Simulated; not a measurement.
A nudged elastic band was laid between two geometries of a periodic cell of 25 atoms, Ba4Ti5Cl4O12 (surface BaTiO3(110), adsorbate TiCl4).

Computed with an electronic-structure code, DFT PBE, scalar-relativistic, plane waves, PAW. Settings: PAW set soft_1, cutoff 420 eV, k mesh 2x2x1, gaussian smearing 0.05 eV, no spin polarisation.

```json
{
  "movable images": "7",
  "climbing image": "yes",
  "spring": "5.0 eV/Å²",
  "optimiser": "quadratic models (default)",
  "start path": "IDPP",
  "force threshold": "0.05 eV/Å",
  "iteration limit": "63",
  "end points": "relaxed",
  "atoms held": "1, 2, 5, 11, 12, 15"
}
```

Image 0:

```xyz
25
Lattice="5.6677 0.0000 0.0000 0.0000 8.0154 0.0000 0.0000 0.0000 17.2508" Properties=species:S:1:pos:R:3
Ba 2.834 2.004 1.000
Ti 0.000 0.000 1.000
O 1.413 -0.027 2.005
O 4.136 0.013 1.847
O 0.000 2.004 1.000
Ba 0.489 2.001 5.506
Ti 3.079 0.047 3.984
O 4.581 0.098 4.867
O 1.841 -0.113 5.220
O 2.801 2.004 3.513
Ba 2.834 6.012 1.000
Ti 0.000 4.008 1.000
O 1.414 4.035 2.004
O 4.137 3.994 1.849
O 0.000 6.012 1.000
Ba 0.293 6.013 4.286
Ti 3.080 3.955 3.982
O 4.580 3.910 4.868
O 1.842 4.121 5.222
O 3.039 6.011 3.437
Ti 4.413 5.713 9.366
Cl 5.643 3.887 9.318
Cl 5.687 7.500 9.436
Cl 3.189 5.785 7.606
Cl 3.169 5.670 11.198
```

Image 8:

```xyz
25
Lattice="5.6677 0.0000 0.0000 0.0000 8.0154 0.0000 0.0000 0.0000 17.2508" Properties=species:S:1:pos:R:3
Ba 2.834 2.004 1.000
Ti 0.000 0.000 1.000
O 1.524 0.013 1.861
O 4.247 -0.026 1.995
O 0.000 2.004 1.000
Ba -0.472 2.011 5.518
Ti 2.589 0.049 3.981
O 3.843 -0.106 5.212
O 1.103 0.089 4.892
O 2.858 1.998 3.511
Ba 2.834 6.012 1.000
Ti 0.000 4.008 1.000
O 1.526 3.995 1.855
O 4.247 4.033 1.998
O 0.000 6.012 1.000
Ba -0.287 6.005 4.293
Ti 2.594 3.956 3.983
O 3.839 4.112 5.210
O 1.098 3.910 4.878
O 2.634 6.015 3.437
Ti 4.036 7.005 9.624
Cl 2.853 6.679 7.860
Cl 5.258 8.818 9.301
Cl 2.770 7.332 11.413
Cl 5.306 5.251 9.993
```

(1) What changes between the two ends?

(2) What energy profile does the band end with?

(3) What is the geometry of the highest image?

Answers

(1) The atom that moves furthest is Cl22, by 4.21 Å; four of its nearest neighbours are Ti21 2.20, Cl24 3.54, Cl25 3.58, Cl23 3.62 Å at the first end and Ti21 2.15, O8 3.08, Cl23 3.53, Cl25 3.55 Å at the last.

(2) It converged. The highest image is number 3 of 0 to 8, 0.159 eV above the ends, which have the same energy within 2 meV. The profile has 2 maxima (images 3, 6) with wells between them (image 5): this band takes more than one step, which may be the mechanism or a detour left from its start path. By the program's own check the climbing image is of a kind that is not told: the force calls were inconclusive, a negative curvature could not be distinguished from the path's own, the only one lies far off the path, or fixed occupations may fill a level only in part (lowest curvatures found: -0.16 and -0.05 eV/Å²). Limits of this set-up: coarse k mesh, slab without dipole correction, no dispersion correction for a molecule that may bind weakly.

| image | path coordinate (Å) | energy (eV) |
| --- | --- | --- |
| 0 | 0.00 | 0.000 |
| 1 | 2.04 | -0.002 |
| 2 | 4.07 | 0.032 |
| 3 | 6.12 | 0.159 |
| 4 | 8.12 | 0.111 |
| 5 | 10.13 | 0.091 |
| 6 | 12.14 | 0.109 |
| 7 | 14.14 | 0.032 |
| 8 | 16.16 | 0.000 |

(3) 
```xyz
25
Lattice="5.6677 0.0000 0.0000 0.0000 8.0154 0.0000 0.0000 0.0000 17.2508" Properties=species:S:1:pos:R:3:forces:R:3
Ba 2.834 2.004 1.000 -0.05 -0.02 1.32
Ti 0.000 0.000 1.000 0.01 0.28 1.99
O 1.464 -0.011 1.939 0.00 0.00 0.00
O 4.192 -0.002 1.927 0.00 0.00 0.00
O 0.000 2.004 1.000 0.03 0.02 -3.30
Ba 0.107 2.010 5.535 0.00 0.00 0.00
Ti 2.888 0.046 3.997 0.00 0.00 0.00
O 4.273 0.005 5.066 0.00 0.00 0.00
O 1.524 -0.034 5.093 0.00 0.00 0.00
O 2.828 2.000 3.488 0.00 0.00 0.00
Ba 2.834 6.012 1.000 0.02 0.02 1.03
Ti 0.000 4.008 1.000 0.02 -0.28 2.00
O 1.460 4.019 1.948 0.00 0.00 0.00
O 4.183 4.010 1.913 0.00 0.00 0.00
O 0.000 6.012 1.000 -0.02 -0.02 -3.04
Ba 0.060 6.012 4.265 0.00 0.00 0.00
Ti 2.882 3.960 3.984 0.00 0.00 0.00
O 4.291 3.996 5.021 0.00 0.00 0.00
O 1.534 4.047 5.093 0.00 0.00 0.00
O 2.879 6.016 3.440 0.00 0.00 0.00
Ti 3.824 7.220 9.101 0.00 0.01 0.00
Cl 4.638 5.544 7.981 0.00 0.00 0.00
Cl 4.646 9.265 8.841 0.00 0.00 0.00
Cl 1.749 7.355 8.531 0.00 0.00 0.00
Cl 3.925 6.743 11.265 0.00 0.00 0.00
```

Time of the run: 34 min on 4 threads of Intel(R) Xeon(R) Platinum 8259CL CPU @ 2.50GHz (Skylake/Cascade Lake), with other jobs on the host, peak memory 3.8 GiB.
